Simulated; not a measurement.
# K3Zn2Bi: one candidate structure, part 2 of 2

Where does K3Zn2Bi go from the start given, LaAl3Pd2 type (P6/mmm, No. 191)?

DFT PBE, scalar-relativistic, plane waves, PAW. Earlier steps stand in the parts before.

## (4) Full relaxation

Input file input.yaml:

```yaml
crystal:
  lattice:
    - [7.3688382708, 0.0, 0.0]
    - [-3.6844191354, 6.3816011389, 0.0]
    - [0.0, 0.0, 5.0081650165]
  atoms:
    - { symbol: K, position: [0.5, 0.0, 0.5] }
    - { symbol: K, position: [0.5, 0.5, 0.5] }
    - { symbol: K, position: [0.0, 0.5, 0.5] }
    - { symbol: Zn, position: [0.3333333333, 0.6666666667, 0.0] }
    - { symbol: Zn, position: [0.6666666667, 0.3333333333, 0.0] }
    - { symbol: Bi, position: [0.0, 0.0, 0.0] }
basis:
  ecutwfc: 420
kpoints:
  mp_grid: { grid: [6, 6, 8] }
hamiltonian:
  xc: pbe
scf:
  occupations: { method: gaussian, width: 0.1 }
output:
  forces: true
  stress: true
  eigenvalues: true
relax:
  adjacent_minimum: "off"
  f_tol: 0.01
  max_steps: 80
  cell: { stress_tol: 0.05 }
```

Run with:

```bash
$ dft run input.yaml --threads 1 --pin off --max-ram 2560MiB --backend cpu --events-out ev --progress --plain --runs-dir out
```

The program printed:

```text
Warning: RAYON_NUM_THREADS=1 ignored (pool sized by the plan → 1); use --threads N
Engine: dft, aarch64-unknown-linux-gnu
Pseudopotentials: kind: paw
Pseudopotential: K, paw, valence charge 9, recommended cutoff 420 eV (normal), K.paw
Pseudopotential: Zn, paw, valence charge 12, recommended cutoff 420 eV (normal), Zn.paw
Pseudopotential: Bi, paw, valence charge 15, recommended cutoff 420 eV (normal), Bi.paw
Functional definition: PBE
  parameter kappa = 0.804
  parameter beta = 0.06672455060314922
  exchange = pbe_x(kappa = kappa, mu = beta*pi^2/3)
  correlation = pbe_c(beta = beta)
Crystal: 6 atoms, lattice volume = 235.509 Å³
Basis set: ecut = 420 eV, 4613 PW (Γ), exchange–correlation on 100×100×72 points (8 copies of the dense FFT grid, shifted against one another)
Bands: 40, of which v1, the nominal top of the filled ones, is band 33 counted from 1 (32 counted from 0)
Symmetry: 24 space group operations
Space group: P6/mmm (ITA 191), of the structure as read, at distance tolerance 6.2e-5 Å
k-points: 35 of 288
Non-local potential: K, projectors of the file, l = 0: 3, l = 1: 2, l = 2: 2
Non-local potential: Zn, projectors of the file, l = 0: 2, l = 1: 2, l = 2: 3, l = 3: 1
Non-local potential: Bi, projectors of the file, l = 0: 2, l = 1: 2, l = 2: 2, l = 3: 2
PAW form: soft (Blöchl's): semilocal exchange-correlation on the pseudo side does not see the compensation charge
PAW one-centre angular grid: K, 110 points (default); XC on 64 Gauss nodes
PAW one-centre angular grid: Zn, 590 points (default); XC on 64 Gauss nodes
PAW one-centre angular grid: Bi, 590 points (default); XC on 64 Gauss nodes
Initial density: superposition of atomic densities (neutral atoms: chi_scale 0, normalization atom), corrected by the library's trained network
Initial wavefunctions: pseudopotential atomic-orbital guess
Functional: x = pbe(κ = 0.804, μ = 0.2195149727645171), c = pbe(β = 0.06672455060314922)
SCF iter   1: F=—  HF=-23646.272267 eV  |F-HF|=—  |Δ(HF+E_count)|=         —  Δρ=3.83e-3  dr2=1.18e-1  ethr=1.77e-3  ⟨swp⟩=8.7  Hψ=6568  notcnv=0
preconditioner: auto → Kerker (q_TF=auto, 2.207 Å⁻¹)  [metal: Δε(μ)=0.010 eV  Ē_g=10.887 eV  σ=0.100 eV  W_gap=0.05  n_scr=44 (ndim 8)  ℏωp=17.1 eV  f_vac=0.000  D(μ)=4.76/eV (n_scr^D=26)]
SCF iter   2: F=—  HF=-23646.260527 eV  |F-HF|=—  |Δ(HF+E_count)|=   1.17e-2  Δρ=1.94e-3  dr2=2.26e-2  ethr=1.78e-4  ⟨swp⟩=1.0  Hψ=1680  notcnv=0
SCF iter   3: F=—  HF=-23646.256560 eV  |F-HF|=—  |Δ(HF+E_count)|=   3.97e-3  Δρ=7.74e-4  dr2=4.46e-3  ethr=3.43e-5  ⟨swp⟩=2.0  Hψ=1439  notcnv=0
SCF iter   4: F=—  HF=-23646.256051 eV  |F-HF|=—  |Δ(HF+E_count)|=   5.10e-4  Δρ=5.76e-4  dr2=8.87e-4  ethr=6.76e-6  ⟨swp⟩=2.0  Hψ=1869  notcnv=0
SCF iter   5: F=—  HF=-23646.255795 eV  |F-HF|=—  |Δ(HF+E_count)|=   2.56e-4  Δρ=2.26e-4  dr2=2.29e-4  ethr=1.34e-6  ⟨swp⟩=2.0  Hψ=1816  notcnv=0
SCF iter   6: F=—  HF=-23646.255803 eV  |F-HF|=—  |Δ(HF+E_count)|=   8.07e-6  Δρ=6.29e-5  dr2=1.73e-5  ethr=3.46e-7  ⟨swp⟩=2.0  Hψ=1907  notcnv=0
SCF iter   7: F=—  HF=-23646.255805 eV  |F-HF|=—  |Δ(HF+E_count)|=   1.52e-6  Δρ=2.61e-5  dr2=5.03e-6  ethr=2.62e-8  ⟨swp⟩=2.0  Hψ=1675  notcnv=0
SCF iter   8: F=—  HF=-23646.255805 eV  |F-HF|=—  |Δ(HF+E_count)|=   7.35e-7  Δρ=4.26e-6  dr2=1.23e-7  ethr=7.62e-9  ⟨swp⟩=2.0  Hψ=1909  notcnv=0
SCF iter   9: F=-23646.255805 eV  HF=-23646.255805 eV  |F-HF|=2.55e-9  |Δ(HF+E_count)|=   6.05e-8  Δρ=1.36e-6  dr2=1.67e-8  ethr=1.52e-10  ⟨swp⟩=10.4  Hψ=6337  notcnv=0
SCF 1 converged in 9 iterations: F = -23646.255805 eV  dr2 = 1.67e-8
relax step   1: F+E_penalty+E_count = -23646.25580549 eV  Δ(F+E_penalty+E_count) = +0.000e0 eV  max|allowed force component| = 1.696e-17 eV/Å  Δτ_max = 0.0000 Å  P = +0.161 GPa  Ω = 235.509 Å³  (9 SCF iters, dr2 threshold 1.00e-7 eV, accepted)
Crystal: 6 atoms, lattice volume = 236.544 Å³
Initial density: handed on by an earlier stage of this run
Initial wavefunctions: those handed on with the density
iter 1 solved again at ethr=1.80e-6 eV; its pass at ethr=3.10e-3 eV (dr2=1.19e-3 eV) is discarded
SCF iter   1: F=—  HF=-23646.257718 eV  |F-HF|=—  |Δ(HF+E_count)|=         —  Δρ=3.11e-4  dr2=1.10e-3  ethr=1.80e-6  ⟨swp⟩=2.2  Hψ=6490  notcnv=0
preconditioner: auto → Kerker (q_TF=auto, 2.205 Å⁻¹)  [metal: Δε(μ)=0.017 eV  Ē_g=10.890 eV  σ=0.100 eV  W_gap=0.09  n_scr=44 (ndim 8)  ℏωp=17.1 eV  f_vac=0.000  D(μ)=4.88/eV (n_scr^D=26)]
SCF iter   2: F=—  HF=-23646.257581 eV  |F-HF|=—  |Δ(HF+E_count)|=   1.37e-4  Δρ=1.33e-4  dr2=2.23e-4  ethr=1.67e-6  ⟨swp⟩=1.7  Hψ=1437  notcnv=0
SCF iter   3: F=—  HF=-23646.257542 eV  |F-HF|=—  |Δ(HF+E_count)|=   3.89e-5  Δρ=1.01e-4  dr2=2.79e-5  ethr=3.38e-7  ⟨swp⟩=2.0  Hψ=1856  notcnv=0
SCF iter   4: F=—  HF=-23646.257532 eV  |F-HF|=—  |Δ(HF+E_count)|=   1.03e-5  Δρ=3.21e-5  dr2=7.09e-6  ethr=4.23e-8  ⟨swp⟩=2.0  Hψ=2277  notcnv=0
SCF iter   5: F=—  HF=-23646.257530 eV  |F-HF|=—  |Δ(HF+E_count)|=   1.22e-6  Δρ=1.66e-5  dr2=1.47e-6  ethr=1.07e-8  ⟨swp⟩=2.0  Hψ=1577  notcnv=0
SCF iter   6: F=-23646.257530 eV  HF=-23646.257530 eV  |F-HF|=1.44e-8  |Δ(HF+E_count)|=   1.48e-7  Δρ=6.14e-6  dr2=1.36e-7  ethr=3.99e-10  ⟨swp⟩=4.7  Hψ=6219  notcnv=0
SCF 2 converged in 6 iterations: F = -23646.257530 eV  dr2 = 1.36e-7
relax step   2: F+E_penalty+E_count = -23646.25753036 eV  Δ(F+E_penalty+E_count) = -1.725e-3 eV  max|allowed force component| = 2.082e-17 eV/Å  Δτ_max = 0.0000 Å  P = +0.101 GPa  Ω = 236.544 Å³  energy of the carried Pulay correction = -8.735e-5 eV  (6 SCF iters, dr2 threshold 2.64e-7 eV, accepted)
Crystal: 6 atoms, lattice volume = 239.396 Å³
Basis set: ecut = 420 eV, 4685 PW (Γ), exchange–correlation on 100×100×72 points (8 copies of the dense FFT grid, shifted against one another)
iter 1 solved again at ethr=1.75e-5 eV; its pass at ethr=3.10e-3 eV (dr2=1.16e-2 eV) is discarded
SCF iter   1: F=—  HF=-23646.262089 eV  |F-HF|=—  |Δ(HF+E_count)|=         —  Δρ=1.04e-3  dr2=1.16e-2  ethr=1.75e-5  ⟨swp⟩=1.8  Hψ=7197  notcnv=0
preconditioner: auto → Kerker (q_TF=auto, 2.201 Å⁻¹)  [metal: Δε(μ)=0.023 eV  Ē_g=10.888 eV  σ=0.100 eV  W_gap=0.13  n_scr=44 (ndim 8)  ℏωp=17.0 eV  f_vac=0.000  D(μ)=5.28/eV (n_scr^D=32)]
SCF iter   2: F=—  HF=-23646.260726 eV  |F-HF|=—  |Δ(HF+E_count)|=   1.36e-3  Δρ=4.61e-4  dr2=2.46e-3  ethr=1.75e-5  ⟨swp⟩=1.6  Hψ=1425  notcnv=0
SCF iter   3: F=—  HF=-23646.260378 eV  |F-HF|=—  |Δ(HF+E_count)|=   3.48e-4  Δρ=2.10e-4  dr2=1.65e-4  ethr=3.73e-6  ⟨swp⟩=2.0  Hψ=1496  notcnv=0
SCF iter   4: F=—  HF=-23646.260344 eV  |F-HF|=—  |Δ(HF+E_count)|=   3.42e-5  Δρ=1.28e-4  dr2=6.90e-5  ethr=2.50e-7  ⟨swp⟩=2.0  Hψ=1824  notcnv=0
SCF iter   5: F=—  HF=-23646.260298 eV  |F-HF|=—  |Δ(HF+E_count)|=   4.64e-5  Δρ=4.26e-5  dr2=1.14e-5  ethr=1.05e-7  ⟨swp⟩=2.0  Hψ=1881  notcnv=0
SCF iter   6: F=—  HF=-23646.260297 eV  |F-HF|=—  |Δ(HF+E_count)|=   4.93e-7  Δρ=1.52e-5  dr2=9.85e-7  ethr=1.73e-8  ⟨swp⟩=2.0  Hψ=1964  notcnv=0
SCF iter   7: F=-23646.260298 eV  HF=-23646.260298 eV  |F-HF|=7.11e-8  |Δ(HF+E_count)|=   6.44e-7  Δρ=4.25e-6  dr2=8.66e-8  ethr=2.27e-10  ⟨swp⟩=4.5  Hψ=6381  notcnv=0
SCF 3 converged in 7 iterations: F = -23646.260298 eV  dr2 = 8.66e-8
relax step   3: F+E_penalty+E_count = -23646.26029782 eV  Δ(F+E_penalty+E_count) = -2.767e-3 eV  max|allowed force component| = 1.388e-17 eV/Å  Δτ_max = 0.0000 Å  P = -0.075 GPa  Ω = 239.396 Å³  energy of the carried Pulay correction = -3.270e-4 eV  (7 SCF iters, dr2 threshold 1.50e-7 eV, accepted)
[... 11 lines left out ...]
relax step   4: F+E_penalty+E_count = -23646.26106465 eV  Δ(F+E_penalty+E_count) = -7.668e-4 eV  max|allowed force component| = 3.238e-17 eV/Å  Δτ_max = 0.0000 Å  P = -0.103 GPa  Ω = 239.471 Å³  energy of the carried Pulay correction = -3.346e-4 eV  (7 SCF iters, dr2 threshold 3.41e-8 eV, accepted)
[... 14 lines left out ...]
relax step   5: F+E_penalty+E_count = -23646.25986782 eV  Δ(F+E_penalty+E_count) = +1.197e-3 eV  max|allowed force component| = 4.472e-17 eV/Å  Δτ_max = 0.0000 Å  P = -0.269 GPa  Ω = 236.641 Å³  energy of the carried Pulay correction = -1.155e-4 eV  (9 SCF iters, dr2 threshold 4.87e-8 eV, rejected (line search))
[... 16 lines left out ...]
relax step   6: F+E_penalty+E_count = -23646.26685384 eV  Δ(F+E_penalty+E_count) = -5.789e-3 eV  max|allowed force component| = 5.551e-17 eV/Å  Δτ_max = 0.0000 Å  P = -0.029 GPa  Ω = 234.687 Å³  energy of the carried Pulay correction = +5.677e-5 eV  (11 SCF iters, accepted)
[... 14 lines left out ...]
relax step   7: F+E_penalty+E_count = -23646.26397379 eV  Δ(F+E_penalty+E_count) = +2.880e-3 eV  max|allowed force component| = 3.161e-17 eV/Å  Δτ_max = 0.0000 Å  P = +0.049 GPa  Ω = 228.316 Å³  energy of the carried Pulay correction = +5.892e-4 eV  (9 SCF iters, dr2 threshold 9.59e-9 eV, rejected (line search))
[... 16 lines left out ...]
relax step   8: F+E_penalty+E_count = -23646.26815514 eV  Δ(F+E_penalty+E_count) = -1.301e-3 eV  max|allowed force component| = 2.082e-17 eV/Å  Δτ_max = 0.0000 Å  P = -0.009 GPa  Ω = 232.840 Å³  energy of the carried Pulay correction = +2.096e-4 eV  (11 SCF iters, accepted)
[... 14 lines left out ...]
relax step   9: F+E_penalty+E_count = -23646.26830397 eV  Δ(F+E_penalty+E_count) = -1.488e-4 eV  max|allowed force component| = 1.315e-16 eV/Å  Δτ_max = 0.0000 Å  P = +0.001 GPa  Ω = 231.990 Å³  energy of the carried Pulay correction = +2.804e-4 eV  (10 SCF iters, accepted)
Basis set: ecut = 420 eV, 4499 PW (Γ), exchange–correlation on 96×96×72 points (8 copies of the dense FFT grid, shifted against one another)
Initial wavefunctions: pseudopotential atomic-orbital guess (no wavefunctions were taken with the density)
iter 1 solved again at ethr=3.60e-6 eV; its pass at ethr=3.10e-3 eV (dr2=2.38e-3 eV) is discarded
SCF iter   1: F=—  HF=-23646.264826 eV  |F-HF|=—  |Δ(HF+E_count)|=         —  Δρ=2.38e-4  dr2=4.30e-6  ethr=3.60e-6  ⟨swp⟩=2.4  Hψ=9536  notcnv=0
eigensolver tolerance schedule: the retry pair's looser diagonalisation over-reported the residual by 551.29 of it (diagonalisation noise at 1.79 of the residual, at the tolerance the schedule requests for it); recorded, not acted on — ethr = c·dr2/N_el stays at c = 1.0e-1
preconditioner: auto → Kerker (q_TF=auto, 2.213 Å⁻¹)  [metal: Δε(μ)=0.055 eV  Ē_g=10.952 eV  σ=0.100 eV  W_gap=0.30  n_scr=44 (ndim 8)  ℏωp=17.2 eV  f_vac=0.000  D(μ)=4.04/eV (n_scr^D=26)]
SCF iter   2: F=—  HF=-23646.267228 eV  |F-HF|=—  |Δ(HF+E_count)|=   2.40e-3  Δρ=1.23e-4  dr2=1.48e-6  ethr=6.52e-9  ⟨swp⟩=2.5  Hψ=2476  notcnv=0
SCF iter   3: F=—  HF=-23646.267905 eV  |F-HF|=—  |Δ(HF+E_count)|=   6.77e-4  Δρ=3.87e-5  dr2=1.39e-7  ethr=2.25e-9  ⟨swp⟩=2.0  Hψ=1925  notcnv=0
SCF iter   4: F=—  HF=-23646.267981 eV  |F-HF|=—  |Δ(HF+E_count)|=   7.59e-5  Δρ=5.61e-6  dr2=3.83e-8  ethr=2.11e-10  ⟨swp⟩=2.1  Hψ=2148  notcnv=0
SCF iter   5: F=—  HF=-23646.267981 eV  |F-HF|=—  |Δ(HF+E_count)|=   7.10e-7  Δρ=1.27e-6  dr2=6.48e-9  ethr=5.80e-11  ⟨swp⟩=2.0  Hψ=1823  notcnv=0
SCF iter   6: F=—  HF=-23646.267981 eV  |F-HF|=—  |Δ(HF+E_count)|=   3.26e-8  Δρ=5.65e-7  dr2=1.71e-9  ethr=9.82e-12  ⟨swp⟩=2.0  Hψ=1927  notcnv=0
SCF iter   7: F=—  HF=-23646.267981 eV  |F-HF|=—  |Δ(HF+E_count)|=   7.68e-9  Δρ=2.32e-7  dr2=3.47e-10  ethr=2.59e-12  ⟨swp⟩=2.0  Hψ=1519  notcnv=0
SCF iter   8: F=—  HF=-23646.267981 eV  |F-HF|=—  |Δ(HF+E_count)|=  7.28e-12  Δρ=1.55e-7  dr2=7.25e-11  ethr=1.00e-12  ⟨swp⟩=2.0  Hψ=1955  notcnv=0
SCF iter   9: F=-23646.267981 eV  HF=-23646.267981 eV  |F-HF|=0.00e0  |Δ(HF+E_count)|=  1.09e-11  Δρ=4.69e-8  dr2=4.75e-12  ethr=1.00e-12  ⟨swp⟩=4.4  Hψ=4572  notcnv=0
SCF 10 converged in 9 iterations: F = -23646.267981 eV  dr2 = 4.75e-12
relax step  10: F+E_penalty+E_count = -23646.26798131 eV  Δ(F+E_penalty+E_count) = +3.227e-4 eV  max|allowed force component| = 1.041e-16 eV/Å  Δτ_max = 0.0000 Å  P = +0.000 GPa  Ω = 231.990 Å³  stress off target by 9.57e-3 GPa  SCF on the basis re-selected at this cell (its energy is not comparable with the rows above)  (9 SCF iters)
basis re-selected at this cell: Δ(F+E_penalty+E_count) = +3.227e-4 eV, ΔP = -0.000 GPa vs the last step (what re-selecting the basis moved, of the pressure what is left beyond the Pulay correction that the steps carried, after the strain that the cell walked since its last selection, with what the two solves' SCF thresholds leave and, on support functions, any second-order correction that the steps lacked; it is no measure of the basis error at this ecutwfc). The dense FFT grid was sized anew with the basis: this SCF ran on 48×48×36 points, the steps before it on 50×50×36, so part of this shift can come from that change (see relax.cell in the input reference). This SCF's stress stands 9.57e-3 GPa from its target on what of the cell is left free (relax.cell.stress_tol is 5.00e-2 GPa) and its largest allowed force component is 1.04e-16 eV/Å (relax.f_tol is 1.00e-2 eV/Å): within both
SCF converged after 9 iterations
Free energy (F): -23646.267981 eV
Harris-Foulkes:  -23646.267981 eV  (|F-HF|=0.00e0)
Internal energy: -23646.247803 eV  (E = F + TS)
E sigma→0 (E₀):  -23646.257892 eV
Entropy (-TS):   -0.020178 eV (-3.363 meV/atom)
Fermi energy:    4.419879 eV
--- Per-component energies (eV) ---
  E_band       = -567.631055
  E_kinetic    = 1320.755497
  E_local      = -7835.579324  (includes V_loc(G=0)·N_el)
  E_nonlocal   = 1820.472315
  E_hartree    = 3009.938344
  E_xc         = -825.660194
  E_vxc        = -734.867258  (∫ρ·V_xc dr)
  E_paw        = -16659.398425  (= ΣΔE_a)
  E_vpaw       = -1158.287670  (= ΣTr[D̂ρ^β])
  E_aug_tail   = -0.001165  (compensation charges beyond the density's cutoff)
  E_ewald      = -4476.774851
  E_smearing   = -0.020178  (= −TS)
  E_closure    = -0.000000  (closes the sum)
  Σ components = -23646.267981   (vs F -23646.267981, Δ=0.00e0)
--- Forces (eV/Å), atoms counted from 1 ---
  atom   1  K     -0.00000000    -0.00000000     0.00000000
  atom   2  K      0.00000000    -0.00000000     0.00000000
  atom   3  K      0.00000000     0.00000000     0.00000000
  atom   4  Zn    -0.00000000     0.00000000    -0.00000000
  atom   5  Zn     0.00000000    -0.00000000     0.00000000
  atom   6  Bi    -0.00000000     0.00000000     0.00000000
  max |Σ_I F_I| component: 1.39e-17 eV/Å
--- Stress (GPa, compression-positive) ---
        0.005139      -0.000000       0.000000
       -0.000000       0.005139       0.000000
        0.000000       0.000000      -0.009570
  P = ⅓ Tr σ = 0.0002 GPa (0.002 kbar)
--- Band table (eV; the first three rows and the last of 35) ---
  k-point 0: bands = ["-27.2146", "-27.1523", "-27.1523", "-17.4928", "-17.4928", "-17.4895", "-17.4867", "-17.4867", "-11.1674", "-10.8197", "-10.8197", "-10.6872", "-10.5949", "-10.5949", "-10.5224", "-10.5224", "-10.4974", "-5.1275", "-2.7305", "-2.6939", "-2.6890", "-2.6890", "-2.6832", "-2.6832", "-2.6261", "-2.6261", "-2.6109", "-2.6109", "0.1457", "1.8821", "3.6944", "3.6944", "4.6055", "4.6524", "4.6524", "5.4076", "5.9295", "6.7027", "6.8760", "8.3295"]
  k-point 1: bands = ["-27.2145", "-27.1522", "-27.1522", "-17.4929", "-17.4929", "-17.4893", "-17.4867", "-17.4867", "-11.1662", "-10.8195", "-10.8195", "-10.6913", "-10.5965", "-10.5965", "-10.5223", "-10.5223", "-10.4974", "-5.1162", "-2.7271", "-2.6955", "-2.6873", "-2.6873", "-2.6862", "-2.6862", "-2.6252", "-2.6252", "-2.6112", "-2.6112", "0.2235", "1.8305", "3.6990", "3.6990", "4.1164", "4.7519", "4.7519", "5.4904", "5.7438", "6.7584", "7.5589", "8.2720"]
  k-point 2: bands = ["-27.2144", "-27.1521", "-27.1521", "-17.4930", "-17.4930", "-17.4889", "-17.4867", "-17.4867", "-11.1632", "-10.8190", "-10.8190", "-10.7014", "-10.6006", "-10.6006", "-10.5222", "-10.5222", "-10.4972", "-5.0885", "-2.7191", "-2.6993", "-2.6933", "-2.6933", "-2.6831", "-2.6831", "-2.6232", "-2.6232", "-2.6119", "-2.6119", "0.4383", "1.7143", "3.3976", "3.7100", "3.7100", "5.0210", "5.0277", "5.0277", "5.6810", "7.7224", "8.0563", "8.0563"]
  k-point 34: bands = ["-27.1833", "-27.1833", "-27.1521", "-17.4931", "-17.4931", "-17.4883", "-17.4867", "-17.4867", "-10.9175", "-10.9175", "-10.7163", "-10.6609", "-10.6609", "-10.6306", "-10.6068", "-10.5906", "-10.5906", "-5.0416", "-2.7087", "-2.7087", "-2.7032", "-2.6905", "-2.6905", "-2.6767", "-2.6329", "-2.6144", "-2.6144", "-2.5924", "0.9539", "0.9539", "3.3781", "4.2553", "4.2553", "4.3215", "4.3215", "5.2444", "7.4706", "7.4706", "7.4979", "7.4979"]
--- Relaxed structure (9 steps of the walk, 7 accepted, 1 SCFs on fresh bases) ---
  F+E_penalty+E_count = -23646.26798131 eV   max|allowed force component| = 1.041e-16 eV/Å   (the final SCF, on the basis selected at the relaxed cell)
  cell:  # Å, volume = 231.9899 Å³
    - [7.1429775531639494, 4.3664049188258965e-33, -2.411632962156701e-18]
    - [-3.5714887765819747, 6.186000019701991, 1.2058164810783465e-18]
    - [-1.639044770674882e-18, -3.227902786432873e-33, 5.250248449942082]
  atoms:
    - { symbol: K, position: [0.49999999999999994, 2.4232603857407267e-35, 0.5] }
    - { symbol: K, position: [0.49999999999999994, 0.49999999999999994, 0.5] }
    - { symbol: K, position: [1.147311998725851e-19, 0.49999999999999994, 0.5] }
    - { symbol: Zn, position: [0.33333333333333337, 0.6666666666666669, -4.654250378502523e-34] }
    - { symbol: Zn, position: [0.6666666666666667, 0.3333333333333333, 4.333342374871281e-34] }
    - { symbol: Bi, position: [-7.880614838342348e-35, 3.114871998535913e-35, -8.846159184446957e-37] }
```

It took 4 min on 1 thread of Arm Neoverse V2, shared host; peak memory 0.62 GiB.

Relaxation path:

```csv
step,energy from step 1 (eV/cell),largest force component (eV/Å),pressure (GPa),volume (Å³)
1,0.0000,0.0000,0.16,235.51
2,-0.0017,0.0000,0.10,236.54
3,-0.0045,0.0000,-0.07,239.40
4,-0.0053,0.0000,-0.10,239.47
5,-0.0041,0.0000,-0.27,236.64
6,-0.0110,0.0000,-0.03,234.69
7,-0.0082,0.0000,0.05,228.32
8,-0.0124,0.0000,-0.01,232.84
9,-0.0125,0.0000,0.00,231.99
10,-0.0122,0.0000,0.00,231.99
```

Step 1 is the start. Step 10 repeats the geometry before it on a plane-wave basis chosen anew for that cell, so its energy need not be comparable with the rows above. Steps 5, 7 were tried and not accepted.

|  | before | after | change |
| --- | --- | --- | --- |
| a (Å) | 7.369 | 7.143 | -3.1 % |
| b (Å) | 7.369 | 7.143 | -3.1 % |
| c (Å) | 5.008 | 5.250 | +4.8 % |
| volume (Å³/atom) | 39.25 | 38.66 | -1.5 % |
| shortest distance (Å) | 3.286 | 3.338 | +1.6 % |
| space group (0.01 Å) | P6/mmm | P6/mmm | same |

The run keeps the 24 symmetry operations of the start, so it could not have lowered the symmetry.

## (5) Results

The summary covers parts 1 to 2. Changes of volume or cell count from the first structure of part 1.

Formation energies count from the elements, computed with the same settings in runs not shown here.

| quantity | value |
| --- | --- |
| cell | a = 7.143 Å, b = 7.143 Å, c = 5.250 Å, α = 90.00°, β = 90.00°, γ = 120.00° |
| space group | P6/mmm (No. 191) |
| volume | 38.66 Å³/atom |
| gap on the mesh | none (metal) |
| formation energy from the elements | +0.284 eV/atom |

**Reading.** The space group stayed P6/mmm, and from the first guess the volume went from 28.16 to 38.66 Å³/atom. The formation energy of +0.28 eV/atom is positive, so the elements lie lower than this structure; another structure of the compound can lie lower. The runs treat Bi without spin-orbit coupling.
